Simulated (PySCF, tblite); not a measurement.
**C₅H₁₁B₃S: geometry, infrared bands and NMR shifts**

What infrared bands and NMR shifts should C₅H₁₁B₃S (`C=C(C)B1CB(C)BS1`) show?

Computed with tblite 0.8.0 and PySCF 2.14.0, with density-fitted response routines of our own, on a single molecule in the gas phase. Atoms count from 0, in the outputs and in this text.

**1. The molecule as given**

20 atoms, charge 0, multiplicity 1; geometry from: force field or distance geometry start.

Bonds of the start (Å): C0–C1 1.35, C1–C2 1.49, C1–B3 1.59, B3–C4 1.58, C4–B5 1.58, B5–C6 1.60, B5–B7 1.66, B7–S8 1.88, S8–B3 1.91, C0–H9 1.10, C0–H10 1.08, C2–H11 1.10, C2–H12 1.13, C2–H13 1.12, C4–H14 1.11, C4–H15 1.11, C6–H16 1.11, C6–H17 1.10, C6–H18 1.12, B7–H19 1.18.

**2. Geometry optimisation with GFN2-xTB**

What the job is given:

```
{"job": {"kind": "relax", "xc": "GFN2-xTB", "basis": "xTB"}, "charge": 0, "multiplicity": 1}
C     -2.339600    -0.715800     1.445000
C     -1.745500    -0.263700     0.324700
C     -2.204500     1.000700    -0.315500
B     -0.508200    -1.049500    -0.291700
C      0.444500    -0.395700    -1.371500
B      1.864400    -0.362900    -0.679700
C      2.719600     0.983600    -0.645700
B      1.889100    -1.379500     0.628500
S      0.344200    -2.456700     0.670700
H     -3.186300    -0.171700     1.885700
H     -2.037100    -1.625900     1.942800
H     -1.483700     1.811900    -0.124500
H     -3.209100     1.326700     0.080200
H     -2.311500     0.853500    -1.417100
H      0.486700    -1.041700    -2.270200
H      0.123500     0.626700    -1.662100
H      3.738200     0.776600    -0.248900
H      2.798900     1.389300    -1.668100
H      2.215500     1.723800     0.020300
H      2.395900    -1.019000     1.632900
```

Launch:

```
$ OMP_NUM_THREADS=1 python probes_run.py task.json out
```

One launch serves the whole session: the jobs run in the order shown.

What it wrote:

```text
step      E/eV     max force
  0    -631.19237    1.487
  1    -631.35230    1.062
  2    -631.46957    1.025
  3    -631.52461    0.772
  4    -631.58185    0.703
  5    -631.62496    0.675
  6    -631.67870    0.778
  7    -631.72666    0.540
  8    -631.75471    0.430
  9    -631.77341    0.260
 10    -631.78806    0.286
 11    -631.80807    0.438
 12    -631.82983    0.395
 13    -631.84930    0.392
 14    -631.86705    0.403
 15    -631.88865    0.445
 16    -631.91586    0.526
 17    -631.94073    0.418
 18    -631.95693    0.261
 19    -631.96781    0.257
 20    -631.97747    0.270
 21    -631.98727    0.440
 22    -631.99447    0.266
 23    -632.00173    0.170
 24    -632.00742    0.179
 25    -632.01127    0.181
 26    -632.01707    0.172
 27    -632.02177    0.166
 28    -632.02724    0.163
 29    -632.03386    0.196
 30    -632.04237    0.205
 31    -632.05162    0.306
 32    -632.06128    0.351
 33    -632.07130    0.276
 34    -632.08142    0.275
 35    -632.09040    0.255
 36    -632.09635    0.216
 37    -632.09970    0.380
 38    -632.10361    0.205
 39    -632.10785    0.105
 40    -632.11124    0.184
 41    -632.11477    0.208
 42    -632.11815    0.163
 43    -632.12181    0.133
 44    -632.12552    0.158
 45    -632.12864    0.160
 46    -632.13062    0.093
 47    -632.13172    0.088
 48    -632.13283    0.074
 49    -632.13375    0.067
 50    -632.13484    0.054
 51    -632.13547    0.055
 52    -632.13608    0.055
 53    -632.13638    0.047
 54    -632.13658    0.035
 55    -632.13674    0.028
 56    -632.13687    0.025
 57    -632.13697    0.021
 58    -632.13706    0.023
 59    -632.13714    0.020
 60    -632.13720    0.018
 61    -632.13724    0.015
 62    -632.13726    0.013
 63    -632.13729    0.015
 64    -632.13733    0.014
 65    -632.13737    0.014
 66    -632.13740    0.012
 67    -632.13743    0.014
 68    -632.13747    0.015
 69    -632.13752    0.017
 70    -632.13758    0.016
 71    -632.13763    0.017
 72    -632.13769    0.017
 73    -632.13775    0.021
 74    -632.13782    0.020
 75    -632.13788    0.018
 76    -632.13794    0.017
 77    -632.13800    0.021
 78    -632.13808    0.021
 79    -632.13817    0.025
 80    -632.13828    0.025
 81    -632.13840    0.032
 82    -632.13854    0.039
 83    -632.13869    0.036
 84    -632.13882    0.025
 85    -632.13890    0.016
 86    -632.13897    0.018
 87    -632.13903    0.018
 88    -632.13909    0.015
 89    -632.13913    0.013
 90    -632.13916    0.013
 91    -632.13919    0.013
 92    -632.13923    0.015
 93    -632.13928    0.016
 94    -632.13932    0.018
 95    -632.13937    0.021
 96    -632.13942    0.017
 97    -632.13946    0.013
 98    -632.13948    0.009
```

Step by step: (not every step is listed)

| step | energy from step 0 (eV) | largest force (eV/Å) |
| --- | --- | --- |
| 0 | 0.0000 | 1.4872 |
| 1 | -0.1599 | 1.0624 |
| 2 | -0.2772 | 1.0247 |
| 3 | -0.3322 | 0.7718 |
| 4 | -0.3895 | 0.7027 |
| 5 | -0.4326 | 0.6749 |
| 6 | -0.4863 | 0.7780 |
| 7 | -0.5343 | 0.5396 |
| 8 | -0.5623 | 0.4300 |
| 16 | -0.7235 | 0.5262 |
| 24 | -0.8151 | 0.1792 |
| 32 | -0.8689 | 0.3511 |
| 40 | -0.9189 | 0.1842 |
| 48 | -0.9405 | 0.0744 |
| 56 | -0.9445 | 0.0247 |
| 64 | -0.9450 | 0.0139 |
| 72 | -0.9453 | 0.0171 |
| 80 | -0.9459 | 0.0251 |
| 88 | -0.9467 | 0.0149 |
| 93 | -0.9469 | 0.0160 |
| 94 | -0.9470 | 0.0184 |
| 95 | -0.9470 | 0.0208 |
| 96 | -0.9470 | 0.0166 |
| 97 | -0.9471 | 0.0127 |
| 98 | -0.9471 | 0.0089 |

Distances of close pairs at the start and the end, largest changes first:

| bond | before (Å) | after (Å) | change (Å) |
| --- | --- | --- | --- |
| B7–S8 | 1.884 | 1.792 | -0.092 |
| B3–S8 | 1.906 | 1.828 | -0.078 |
| C2–H12 | 1.128 | 1.088 | -0.040 |
| C1–B3 | 1.590 | 1.555 | -0.035 |
| C2–H13 | 1.117 | 1.089 | -0.028 |
| C6–H18 | 1.116 | 1.091 | -0.025 |
| C6–H16 | 1.113 | 1.088 | -0.025 |
| C4–H15 | 1.110 | 1.089 | -0.021 |

The final coordinates are the input of the step that follows.

**3. Harmonic vibrations with GFN2-xTB**

What the job is given:

```
{"job": {"kind": "ir", "xc": "GFN2-xTB", "basis": "xTB"}, "charge": 0, "multiplicity": 1}
C     -2.513688    -0.641356     1.392645
C     -1.769978    -0.128364     0.408774
C     -2.306866     1.015788    -0.411306
B     -0.371772    -0.713065     0.060092
C      0.483959    -0.387405    -1.226486
B      1.923339    -0.300143    -0.549157
C      2.696924     1.076925    -0.595336
B      2.115370    -1.568504     0.488689
S      0.494809    -1.849746     1.199920
H     -3.500949    -0.270044     1.623821
H     -2.158177    -1.460460     1.995163
H     -1.642369     1.875502    -0.334613
H     -3.298789     1.309836    -0.075355
H     -2.362456     0.732825    -1.461329
H      0.435685    -1.250968    -1.894345
H      0.158790     0.477615    -1.803119
H      3.744900     0.998992    -0.313850
H      2.643422     1.556016    -1.571811
H      2.233989     1.770853     0.108242
H      2.988711    -2.233619     0.895121
```

What it wrote:

```text
mode    cm-1     km/mol
  1      31.9      0.85
  2      32.8      0.84
  3      44.4      0.07
  4      86.6      0.98
  5     152.6      0.22
  6     159.4      0.54
  7     234.7      0.90
  8     277.3      2.57
  9     292.2      0.74
 10     314.2      0.62
 11     351.5      2.02
 12     422.0      2.37
 13     456.5      1.87
 14     515.6     23.05
 15     585.1      4.52
 16     641.8     46.46
 17     662.8      1.79
 18     689.9     21.26
 19     733.3      5.24
 20     765.8     15.53
 21     798.6     52.95
 22     854.4     13.68
 23     885.2     83.65
 24     914.0     78.53
 25     924.0     64.48
 26     956.7      7.11
 27     977.9     44.77
 28    1021.3      3.62
 29    1037.4      2.00
 30    1060.2     97.58
 31    1070.2     49.48
 32    1102.3     25.98
 33    1174.4     82.30
 34    1265.8     54.55
 35    1382.1     18.83
 36    1394.3      5.70
 37    1415.1     10.82
 38    1460.4      3.63
 39    1482.4      4.39
 40    1485.0      2.63
 41    1492.4      4.14
 42    1498.8      3.91
 43    1646.3     29.06
 44    2646.2    145.60
 45    2950.6     18.67
 46    2987.2     24.81
 47    3002.5     23.17
 48    3006.5     27.46
 49    3013.3     39.79
 50    3019.4     26.76
 51    3029.0     39.10
 52    3030.4     31.24
 53    3073.9     43.60
 54    3118.7     37.58
```

The strongest bands and the atoms that carry them (share of the mass-weighted mode):

| cm⁻¹ | km/mol | atoms |
| --- | --- | --- |
| 799 | 53.0 | H18 20 %, B5 14 %, H14 13 % |
| 885 | 83.7 | B3 27 %, H14 21 %, H15 13 % |
| 914 | 78.5 | H14 31 %, B3 15 %, H10 10 % |
| 924 | 64.5 | H9 32 %, H10 24 %, C0 18 %, H14 11 % |
| 1060 | 97.6 | B5 26 %, B3 24 % |
| 1174 | 82.3 | H15 49 %, B5 22 %, C4 13 % |
| 1266 | 54.5 | C1 52 %, B3 18 % |
| 2646 | 145.6 | H19 92 % |

**4. Shielding tensors: PBE0/pcSseg-1**

Same as in step 3 but for these lines:

```diff
@@ -1,2 +1,2 @@
-{"job": {"kind": "ir", "xc": "GFN2-xTB", "basis": "xTB"}, "charge": 0, "multiplicity": 1}
+{"job": {"kind": "nmr", "xc": "PBE0", "basis": "pcSseg-1"}, "charge": 0, "multiplicity": 1}
 C     -2.513688    -0.641356     1.392645
```

Level: GIAO PBE0/pcSseg-1 NMR shielding, non-relativistic, gas phase.

What it wrote:

```text
coarse grid: 17136 points
cycle   1  E = -669.2585329601  dE =  1.011e+00  |g| = 5.092e-01  |ddm| = 4.065e+00
cycle   2  E = -669.2519495540  dE =  6.583e-03  |g| = 5.426e-01  |ddm| = 9.778e-01
cycle   3  E = -669.3297508806  dE = -7.780e-02  |g| = 7.142e-02  |ddm| = 5.530e-01
cycle   4  E = -669.3308306057  dE = -1.080e-03  |g| = 4.021e-02  |ddm| = 1.300e-01
cycle   5  E = -669.3312338234  dE = -4.032e-04  |g| = 1.114e-02  |ddm| = 4.263e-02
cycle   6  E = -669.3312680018  dE = -3.418e-05  |g| = 2.921e-03  |ddm| = 1.443e-02
cycle   7  E = -669.3312699850  dE = -1.983e-06  |g| = 7.809e-04  |ddm| = 3.654e-03
final grid: 160504 points
cycle   8  E = -669.3814301436  dE = -5.174e-05  |g| = 1.045e-02  |ddm| = 4.094e-02
cycle   9  E = -669.3814120453  dE =  1.810e-05  |g| = 1.311e-02  |ddm| = 2.328e-02
cycle  10  E = -669.3814587439  dE = -4.670e-05  |g| = 1.572e-03  |ddm| = 1.513e-02
cycle  11  E = -669.3814594293  dE = -6.854e-07  |g| = 3.583e-04  |ddm| = 1.939e-03
cycle  12  E = -669.3814594598  dE = -3.047e-08  |g| = 1.349e-04  |ddm| = 4.441e-04
cycle  13  E = -669.3814594646  dE = -4.882e-09  |g| = 3.502e-05  |ddm| = 1.847e-04
cycle  14  E = -669.3814594650  dE = -3.242e-10  |g| = 1.149e-05  |ddm| = 4.992e-05
converged SCF energy = -669.3814594650

GIAO shielding tensors (ppm)
atom      isotropic    diamagn.    paramagn.     s11        s22        s33       span
  0 C       40.856     253.432    -212.576    -74.035     48.592    148.010    222.045
  1 C       32.173     260.246    -228.074    -83.976      4.432    176.062    260.038
  2 C      159.024     246.965     -87.940    142.664    152.762    181.647     38.983
  3 B       33.008     192.829    -159.820    -14.920     12.385    101.559    116.479
  4 C      135.645     258.466    -122.821    104.316    149.556    153.064     48.748
  5 B       10.543     193.257    -182.714    -42.602    -36.427    110.660    153.262
  6 C      173.306     251.645     -78.339    153.508    176.197    190.212     36.704
  7 B       13.696     198.583    -184.888    -68.897    -22.383    132.367    201.265
  8 S      253.069    1061.149    -808.080    -98.781     90.901    767.086    865.867
  9 H       25.118      30.461      -5.343     21.748     24.841     28.765      7.017
 10 H       25.013      32.371      -7.358     21.825     23.696     29.519      7.694
 11 H       29.570      31.487      -1.917     25.431     29.042     34.237      8.806
 12 H       29.719      29.942      -0.222     25.729     28.757     34.672      8.943
 13 H       29.241      30.051      -0.811     25.501     28.759     33.462      7.961
 14 H       29.333      31.647      -2.314     25.833     27.783     34.382      8.548
 15 H       29.140      35.643      -6.504     26.206     30.241     30.972      4.766
 16 H       30.205      28.594       1.611     25.785     28.103     36.727     10.941
 17 H       30.340      30.315       0.025     26.002     30.216     34.803      8.801
 18 H       31.146      31.908      -0.762     27.560     30.170     35.708      8.148
 19 H       22.751      30.764      -8.013     15.939     25.376     26.939     11.000
```

It took 98 s on 1 thread of Arm Neoverse N1, shared host; peak memory 1.1 GiB.

The references, computed at this level on geometries of the same kind, shield at (ppm): ¹H TMS 31.72, ¹³C TMS 186.9, ¹¹B BF3·OEt2 100.1, ³³S CS2 504. Their shielding less the atom's gives the shift. The references are single molecules in the gas phase. Atoms listed in one row are averaged.

| atoms | environment | σ (ppm) | δ (ppm) | δ scaled to CDCl3 |
| --- | --- | --- | --- | --- |
| C1 | fully substituted alkene carbon | 32.2 | 154.8 | 149.1 |
| C0 | terminal =CH2 carbon | 40.9 | 146.1 | 140.6 |
| C4 | sp3 CH2 bonded to 2 B | 135.6 | 51.3 | 48.1 |
| C2 | allylic methyl carbon | 159.0 | 27.9 | 25.3 |
| C6 | methyl carbon bonded to B | 173.3 | 13.6 | 11.4 |
| H19 | hydrogen on a boron bonded to B, S, in a 5-membered ring | 22.75 | 8.97 | – |
| H10 | hydrogen on a terminal =CH2 carbon | 25.01 | 6.70 | 6.43 |
| H9 | hydrogen on a terminal =CH2 carbon | 25.12 | 6.60 | 6.33 |
| H14, H15 | hydrogen on an sp3 CH2 bonded to 2 B | 29.24 | 2.48 | 2.44 |
| H11, H12, H13 | hydrogen on an allylic methyl carbon | 29.51 | 2.21 | 2.19 |
| H16, H17, H18 | hydrogen on a methyl carbon bonded to B | 30.56 | 1.15 | 1.19 |
| B5 | boron bonded to 2 C, B, in a 5-membered ring | 10.5 | 89.5 | – |
| B7 | boron bonded to B, S, H, in a 5-membered ring | 13.7 | 86.4 | – |
| B3 | boron bonded to 2 C, S, in a 5-membered ring | 33.0 | 67.1 | – |
| S8 | sulfur bonded to 2 B, in a 5-membered ring | 253 | 251 | – |

The scaled column applies a straight-line fit of computed shieldings to shifts measured in CDCl3, with any fitted terms for Cl, Br or S neighbours (root-mean-square error 0.16 ppm for H, 1.9 ppm for C).

The run also stored atomic charges by several schemes (e):

| atoms | Mulliken | IAO | Hirshfeld | ESP fit |
| --- | --- | --- | --- | --- |
| C0 | -0.07 | -0.26 | -0.08 | -0.47 |
| C1 | -0.57 | -0.10 | -0.06 | 0.12 |
| C2 | -0.19 | -0.41 | -0.12 | -0.41 |
| B3 | 0.58 | 0.14 | 0.15 | 0.27 |
| C4 | -0.60 | -0.52 | -0.21 | -0.29 |
| B5 | 0.19 | 0.19 | 0.13 | 0.28 |
| C6 | -0.49 | -0.56 | -0.19 | -0.55 |
| B7 | 0.08 | -0.15 | 0.04 | 0.11 |
| S8 | -0.29 | 0.11 | -0.03 | -0.26 |

Mayer bond orders: C0–C1 1.95, C1–C2 1.07, C1–B3 0.91, B3–C4 1.01, C4–B5 0.98, B5–C6 1.07, B5–B7 1.00, B7–S8 1.18, S8–B3 1.05.

Ring of atoms B3, C4, B5, B7, S8: NICS(0) 2.3, NICS(1) -4.0, NICS(1)zz -2.3 ppm (means of both faces; NICS(1) differs between them: -7.0 and -0.9).

The two faces differ (NICS(1)zz 1.6 and -6.3 ppm).

Orbitals, density, ELF and potential are computed afterwards from the orbital file.

Frontier orbitals at PBE0/pcSseg-1, with the share of their density that lies nearest to each atom:

| orbital | energy (eV) | lies on |
| --- | --- | --- |
| HOMO | -7.45 | S8 20 %; C0, C1 about 13 % each; B5, B7 about 13 % each |
| LUMO | -1.98 | B7 35 %; B5 22 %; S8 10 % |

ELF in a plane through or near 8 of the atoms.

Ten even steps from ' ' (0.00) to '@' (1.00):
```
                                                        
                                                        
              --::      --==++--                        
          ..%%@@@@::  ..**%%%%##::                      
          ##@@@@@@%%::==##%%@@@@::  ::%%##              
          ##@@@@@@%%++%%..##::%%....@@@@@@::            
          ::**%%**==..%%::::==##  ..%%@@%%::..          
            ..++##****==++%%@@**::::++====##%%**..      
              ++@@@@%%--..++..::##++%%##++%%@@%%--      
              ====..  --==++  ++%%++::##--==++==        
        --++==##@@**--++++++--==****%%**..              
        ::--==++####--..::::    ::**::==%%@@%%..        
          ..++%%%%++..  ::::    ++++++--@@@@@@**        
          ::@@@@@@%%    ....  ..####**++%%@@@@==        
          ::@@@@@@%%            ++==::....--::          
            ..**++..                                    
                                                        
                                                        
                                                        
                                                        
```
The map spans 12.7 Å across and 10.6 Å up, centred on the molecule. Atoms in the plane (x, y in Å): C1 (1.8, 0.2), C2 (2.2, -1.2), B5 (-2.0, 0.2), B7 (-2.0, 1.8), S8 (-0.3, 2.3), H12 (3.3, -1.4), H17 (-2.8, -1.9), H19 (-2.8, 2.7).

log10 of the density (e/Å³) in the same plane.

Ten even steps from ' ' (-4.0) to '@' (1.8):
```
                                                        
            ..........::::::::::..                      
          ..::----------======--::::....                
        ..::--==========++++++==--::::::::..            
      ..::--==****++++++******++==--======--::..        
      ..::--++**##******##@@##**====++++++==--::..      
      ..::--==****%%##**##%%##**++++******++==--::      
      ..::--==++****************++++**##****++==--..    
      ..::--==++********++**********######**++==--..    
      ::----==++**##****++******##@@%%****++====::..    
    ..::--==++**********++++++++**####**++====--::      
    ..::==++++**##**++++++++====++**####**++==--::      
    ..::--==++******++==========**##@@####**++--::      
      ::--==++##**++==--==----==++********++==--..      
      ..::--==++++==--::::::::--==++++======--::..      
        ..::::------::........::--------::::..          
            ........            ..........              
                                                        
                                                        
                                                        
```
The map spans 12.7 Å across and 10.6 Å up, centred on the molecule. Atoms in the plane (x, y in Å): C1 (1.8, 0.2), C2 (2.2, -1.2), B5 (-2.0, 0.2), B7 (-2.0, 1.8), S8 (-0.3, 2.3), H12 (3.3, -1.4), H17 (-2.8, -1.9), H19 (-2.8, 2.7).

On the surface of density 0.002 e/bohr³ the electrostatic potential runs from -0.64 V near S8 to 0.93 V near B5.

**5. What came out**

| quantity | value |
| --- | --- |
| strongest single infrared mode (GFN2-xTB) | 2646 cm⁻¹, 146 km/mol |
| zero-point energy (GFN2-xTB) | 96.7 kcal/mol |
| ¹³C shifts against TMS (PBE0/pcSseg-1) | 154.8, 146.1, 51.3, 27.9, 13.6 ppm |
| ¹H shifts against TMS (PBE0/pcSseg-1, means over atoms taken as alike) | 8.97, 6.70, 6.60, 2.48, 2.21, 1.15 ppm |
| ¹¹B shifts against BF3·OEt2 (PBE0/pcSseg-1) | 89.5, 86.4, 67.1 ppm |
| ³³S shifts against CS2 (PBE0/pcSseg-1) | 251 ppm |
| surface potential, least and greatest | -0.64 V and 0.93 V |

**Reading.** Over 98 steps the energy fell by 0.947 eV; of the close pairs, B7–S8 changed most, 1.884 to 1.792 Å. No mode is imaginary among the 54: a minimum at this level. The strongest single mode, at 2646 cm⁻¹, moves mainly H19. Unscaled tight-binding wavenumbers are off by several per cent, some by more. Its intensities can rank the bands wrongly. C1 (fully substituted alkene carbon) lies farthest downfield among carbon, at 154.8 ppm; as expected for a trigonal carbon in a double bond. At PBE0/pcSseg-1: The widest tensor belongs to S8: span 866 ppm, with a paramagnetic part of -808 ppm. At PBE0/pcSseg-1, counted by nearest atom on the grid, the HOMO lies on S8 20 %; C0, C1 about 13 % each, the LUMO on B7 35 %; B5 22 %.
